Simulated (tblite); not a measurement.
**GFN2-xTB run of SiH2SClOF (SMILES O[Si](F)(S)Cl)**

What is the solvation energy at fixed shape (ALPB, methanol) of SiH2SClOF at GFN2-xTB? Input form: a Python script.

Program for the calculation: tblite 0.8.0.

2 further runs of the same task are left out: 2 set aside as unsound or not needed.

### Step 1. The structure to begin with

SiH2SClOF: 7 atoms, total charge 0, spin state singlet. SMILES: `O[Si](F)(S)Cl`. The coordinates come from a GFN2-xTB relaxation. This is one conformer, not always the lowest.

Bond lengths: O1–Si2 1.611 Å, Si2–F3 1.604 Å, Si2–S4 2.140 Å, Si2–Cl5 1.983 Å, O1–H6 0.955 Å, S4–H7 1.326 Å. Angles: O1–Si2–F3 107.9°, O1–Si2–S4 112.8°, O1–Si2–Cl5 106.5°, F3–Si2–S4 103.6°, F3–Si2–Cl5 110.6°, S4–Si2–Cl5 115.3°, Si2–O1–H6 123.2°, Si2–S4–H7 95.9°.

### Step 2. A calculation of the kind “dissociation” at GFN2-xTB

File molecule.sdf:

```

     RDKit          3D

  7  6  0  0  0  0  0  0  0  0999 V2000
   -1.1443   -0.0651    0.9061 O   0  0  0  0  0  0  0  0  0  0  0  0
    0.3516    0.0194    0.3147 Si  0  0  1  0  0  4  0  0  0  0  0  0
    1.2043   -1.1751    0.9614 F   0  0  0  0  0  0  0  0  0  0  0  0
    0.4351   -0.3810   -1.7854 S   0  0  0  0  0  0  0  0  0  0  0  0
    1.0799    1.7772    0.8718 Cl  0  0  0  0  0  0  0  0  0  0  0  0
   -1.6691   -0.8630    0.8878 H   0  0  0  0  0  0  0  0  0  0  0  0
   -0.2574    0.6876   -2.1564 H   0  0  0  0  0  0  0  0  0  0  0  0
  2  1  1  0
  2  3  1  1
  4  2  1  0
  5  2  1  0
  6  1  1  0
  7  4  1  0
M  END
$$$$
```

File job.py:

```python
import json
import numpy as np
from tblite.interface import Calculator
from rdkit import Chem

mol = Chem.MolFromMolFile("molecule.sdf", removeHs=False, sanitize=False)
symbols = [a.GetSymbol() for a in mol.GetAtoms()]
numbers = np.array([a.GetAtomicNum() for a in mol.GetAtoms()])
positions = mol.GetConformer().GetPositions() / 0.52917721

def run(atoms, charge, uhf):
    calculator = Calculator("GFN2-xTB", numbers[atoms], positions[atoms], charge=charge, uhf=uhf)
    calculator.set("verbosity", 0)
    calculator.add("spin-polarization", 1.0)
    return calculator.singlepoint()

sp = run(list(range(len(numbers))), 0, 0)
a, b = [0, 1, 2, 3, 5, 6], [4]  # atoms on either side of the bond
channels = [[0, 1, 0, 1], [1, 0, -1, 0], [-1, 0, 1, 0]]  # charge and unpaired electrons of a, then of b
print(f"whole molecule: E = {sp.get('energy'):.8f} Eh")
print("fragment a:", " ".join(symbols[i] for i in a), "  fragment b:", " ".join(symbols[i] for i in b))
de = []
for qa, na, qb, nb in channels:
    ea, eb = run(a, qa, na).get("energy"), run(b, qb, nb).get("energy")
    de.append(float(ea + eb - sp.get("energy")))
    print(f"a({qa:+d}, {na}) + b({qb:+d}, {nb}): E(a) = {ea:.6f}, E(b) = {eb:.6f} Eh, snapping energy {de[-1] * 27.211386:.3f} eV")
out = {k: np.asarray(sp.get(k)).tolist() for k in ("energy", "gradient", "charges", "dipole", "orbital-energies", "orbital-occupations")}
out.update(symbols=symbols, positions=(positions * 0.529177210903).tolist(), snap=de)
json.dump(out, open("results.json", "w"))
```

Started as:

```console
$ python job.py
```

Output:

```text
whole molecule: E = -19.50956362 Eh
fragment a: O Si F S H H   fragment b: Cl
a(+0, 1) + b(+0, 1): E(a) = -14.861746, E(b) = -4.490550 Eh, snapping energy 4.279 eV
a(+1, 0) + b(-1, 0): E(a) = -14.404610, E(b) = -4.785134 Eh, snapping energy 8.703 eV
a(-1, 0) + b(+1, 0): E(a) = -15.073168, E(b) = -3.807409 Eh, snapping energy 17.116 eV
```

Wall time 0.62 s (1 thread of AMD EPYC (Zen 3), shared host); peak memory 0.068 GiB.

### Step 3. A calculation of the kind “dissociation” at GFN2-xTB (ALPB methanol)

molecule.sdf is that of step 2.

File calc.py:

```python
import json
import numpy as np
from tblite.interface import Calculator
from rdkit import Chem

mol = Chem.MolFromMolFile("molecule.sdf", removeHs=False, sanitize=False)
symbols = [a.GetSymbol() for a in mol.GetAtoms()]
numbers = np.array([a.GetAtomicNum() for a in mol.GetAtoms()])
positions = mol.GetConformer().GetPositions() / 0.529177210903

def run(atoms, charge, uhf):
    calc = Calculator("GFN2-xTB", numbers[atoms], positions[atoms], charge=charge, uhf=uhf)
    calc.set("verbosity", 0)
    calc.add("spin-polarization", 1.0)
    calc.add("alpb-solvation", "methanol")
    return calc.singlepoint()

wfn = run(list(range(len(numbers))), 0, 0)
a, b = [0, 1, 2, 4, 5], [3, 6]  # atoms on either side of the bond
channels = [[0, 1, 0, 1], [1, 0, -1, 0], [-1, 0, 1, 0]]  # charge and unpaired electrons of a, then of b
print(f"whole molecule: E = {wfn.get('energy'):.8f} Eh")
print("fragment a:", " ".join(symbols[i] for i in a), "  fragment b:", " ".join(symbols[i] for i in b))
de = []
for qa, na, qb, nb in channels:
    ea, eb = run(a, qa, na).get("energy"), run(b, qb, nb).get("energy")
    de.append(float(ea + eb - wfn.get("energy")))
    print(f"a({qa:+d}, {na}) + b({qb:+d}, {nb}): E(a) = {ea:.6f}, E(b) = {eb:.6f} Eh, snapping energy {de[-1] * 27.211386:.3f} eV")
out = {k: np.asarray(wfn.get(k)).tolist() for k in ("energy", "gradient", "charges", "dipole", "orbital-energies", "orbital-occupations")}
out.update(symbols=symbols, positions=(positions * 0.529177210903).tolist(), snap=de)
json.dump(out, open("results.json", "w"))
```

Started as:

```console
$ python calc.py
```

Output:

```text
whole molecule: E = -19.52138333 Eh
fragment a: O Si F Cl H   fragment b: S H
a(+0, 1) + b(+0, 1): E(a) = -15.677818, E(b) = -3.714938 Eh, snapping energy 3.500 eV
a(+1, 0) + b(-1, 0): E(a) = -15.302297, E(b) = -4.045305 Eh, snapping energy 4.729 eV
a(-1, 0) + b(+1, 0): E(a) = -15.954407, E(b) = -3.247750 Eh, snapping energy 8.687 eV
```

It took 0.52 s on 1 thread of AMD EPYC (Zen 3), shared host; peak memory 0.068 GiB.

### Step 4. Outcome

Level: GFN2-xTB.

| quantity | value |
| --- | --- |
| gas phase: total energy | -19.50956 Eh |
| gas phase: dipole moment | 2.59 D |
| gas phase: HOMO energy | -10.88 eV |
| gas phase: LUMO energy | -5.63 eV |
| gas phase: HOMO–LUMO gap | 5.25 eV |
| gas phase: largest force on an atom | 0.015 eV/Å |
| ALPB, methanol: total energy | -19.52138 Eh |
| ALPB, methanol: dipole moment | 2.90 D |
| ALPB, methanol: HOMO energy | -10.74 eV |
| ALPB, methanol: LUMO energy | -5.45 eV |
| ALPB, methanol: HOMO–LUMO gap | 5.30 eV |
| ALPB, methanol: largest force on an atom | 0.512 eV/Å |
| energy change from gas to solvent at fixed shape | -0.322 eV |

**Reading.** The solvent model (ALPB, methanol) lowers the energy by 0.32 eV (−31.0 kJ/mol) at the same shape. The largest force (ALPB, methanol) is 0.51 eV/Å: the shape isn't a stationary point for this species at this level. Mulliken charges (ALPB, methanol) run from -0.45 on O1 to +0.65 on Si2.
